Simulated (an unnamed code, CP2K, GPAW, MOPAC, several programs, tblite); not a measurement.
## Many methods on one cell: Al4Bi3Sb (ordering on zincblende)

Al4Bi3Sb, ordered on the zincblende lattice (I-42m) with 8 atoms a cell, relaxed with r2SCAN in the unnamed code, was computed with several methods. It is tetragonal, I-42m (No. 121); a = 6.317 Å, c = 12.635 Å in the conventional setting, 31.51 Å³ an atom. Sb is surrounded by 4 Al at 2.69 Å; Al is surrounded by 1 Sb at 2.69 Å and 3 Bi at 2.75–2.76 Å; Bi is surrounded by 4 Al at 2.75 Å; Bi is surrounded by 4 Al at 2.76 Å. Note: simulated data, non-magnetic, for a generated structure that need not be the stable one.

```
CELL_PARAMETERS angstrom
-3.15859 3.15859 6.31737
3.15859 -3.15859 6.31737
3.15859 3.15859 -6.31737
ATOMIC_POSITIONS crystal
Sb 0.00000 0.00000 0.00000
Al 0.63133 0.63133 0.50933
Bi 0.25000 0.75000 0.50000
Al 0.87800 0.36867 0.00000
Bi 0.50000 0.50000 0.00000
Al 0.12200 0.12200 0.49067
Bi 0.75000 0.25000 0.50000
Al 0.36867 0.87800 0.00000
```

Gaps and times are for a single point on this cell; volume and bulk modulus come from each method's own relaxation or energy curve at fixed shape, which is too stiff where a cell has free coordinates or axes. Times are rough, from shared hosts (Arm Neoverse V1), and each method has its own mesh and cell size. A dagger marks a closed or tiny gap in a crystal that DFT finds insulating: a failure of the method or a wrong SCF state. A double dagger marks a value from a curve with shape and coordinates held. PM7 (MOPAC): levels, charges or heat of formation failed a check of plausibility, so no values are given. PM7 (MOPAC), GFN1-xTB (tblite) treat a cluster of cells at its zone centre, which samples few k points: where these miss a band edge, the gap comes out too large for that reason alone. Gaps from k meshes are read at a limited set of points (mesh, symmetry points, PBE's band edges), so each method's own least gap may be somewhat smaller. xTB and the PM methods were fitted mostly to molecules, and can miss a solid's gap by electronvolts. Minimal bases can be far off for gaps. GLLB-SC's gap includes the derivative discontinuity. d marks a direct gap, i an indirect one (no mark: not told apart), a dash a value that wasn't computed or didn't pass its checks.

```tsv
method	kind	gap (eV)	own volume (Å³/atom)	bulk modulus (GPa)	atoms computed	processor time
GFN1-xTB (tblite)	tight binding	0.00†	32.72‡	40‡	64	–
light PBE (260 eV, its own mesh)	light plane-wave	0.04 d	–	–	8	5.2 s
PBE/SZV (CP2K)	small basis	0.31 d	32.85‡	45‡	8	–
PBE	semilocal	0.10 d	32.44	41‡	8	41 s
PBE/DZVP (CP2K)	small basis	0.21 d	32.49‡	41‡	8	–
r2SCAN	semilocal	0.55 d	31.51	47‡	8	90 s
GLLB-SC (GPAW)	model potential	0.76	–	–	8	–
PM7 (MOPAC)	semi-empirical	–	–	–	64	–
```

Against r2SCAN (0.55 eV) and with closed or daggered gaps left aside, the nearest gap at the points sampled is that of GLLB-SC (GPAW) (+0.20 eV) and the farthest that of light PBE (260 eV, its own mesh) (-0.51 eV). r2SCAN is only a yardstick of convenience: semilocal gaps usually lie below measured ones, which GLLB-SC and hybrids aim to mend.

Volumes against r2SCAN's: PBE +2.9 %.

Runs without a result: GFN2-xTB (tblite) (single point).

Spin-orbit coupling is left out; in compounds of Pb, Bi, Tl or Hg it can lower a gap by up to about 1 eV, split its edges or invert the bands.
